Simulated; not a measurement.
# CaZn2P2: the cost of one run

Program: an electronic-structure code. Level of theory: DFT r2SCAN, scalar-relativistic, plane waves, PAW. These are calculated values, not measurements.

2 further runs of the same task are left out: 2 set aside as unsound or not needed.

## Step 1: The starting structure

Symmetry: P-3m1, No. 164, trigonal system. Conventional cell: a = 4.013 Å, b = 4.013 Å, c = 6.813 Å, α = 90.00°, β = 90.00°, γ = 120.00°. Around Ca (site symmetry -3m) lie 6 P at 2.93 Å. Zn (site symmetry 3m) is surrounded by 4 P at 2.42 to 2.52 Å. Around P (site symmetry 3m) lie 4 Zn at 2.42 to 2.52 Å and 3 Ca at 2.93 Å.

Structure file:

```cif
data_structure
_symmetry_space_group_name_H-M 'P-3m1'
_symmetry_Int_Tables_number 164
_cell_length_a 4.0130
_cell_length_b 4.0130
_cell_length_c 6.8134
_cell_angle_alpha 90.000
_cell_angle_beta 90.000
_cell_angle_gamma 120.000
_cell_volume 95.02
loop_
_atom_site_label
_atom_site_type_symbol
_atom_site_symmetry_multiplicity
_atom_site_Wyckoff_symbol
_atom_site_fract_x
_atom_site_fract_y
_atom_site_fract_z
_atom_site_occupancy
Ca1 Ca 1 a 0.00000 0.00000 0.00000 1
Zn1 Zn 2 d 0.33333 0.66667 0.63323 1
P1 P 2 d 0.33333 0.66667 0.26352 1
```

This cell was relaxed beforehand with the same method: volume 19.00 Å³/atom, gap on the mesh 1.12 eV.

## Step 2: The unstrained reference

The input, input.yaml:

```yaml
crystal:
  lattice:
    - [4.0130058811, 0.0, 0.0]
    - [-2.0065029406, 3.4753650386, 0.0]
    - [0.0, 0.0, 6.8134184467]
  atoms:
    - { symbol: Ca, position: [0.0, 0.0, 0.0] }
    - { symbol: Zn, position: [0.3333333333, 0.6666666667, 0.6332289873] }
    - { symbol: Zn, position: [0.6666666667, 0.3333333333, 0.3667710127] }
    - { symbol: P, position: [0.3333333333, 0.6666666667, 0.263523376] }
    - { symbol: P, position: [0.6666666667, 0.3333333333, 0.736476624] }
basis:
  ecutwfc: 500
kpoints:
  mp_grid: { grid: [12, 12, 4] }
hamiltonian:
  xc: r2scan
scf:
  occupations: { method: gaussian, width: 0.02 }
output:
  forces: true
  stress: true
  eigenvalues: true
```

Launch:

```sh
$ dft run input.yaml --threads 1 --pin off --max-ram 2560MiB --backend cpu --events-out ev --progress --plain --runs-dir out
```

**Question.** How long does this run take on 1 thread of Arm Neoverse V1, shared host, and how much memory does it need?

About 30 s, with a peak of 0.65 GiB.
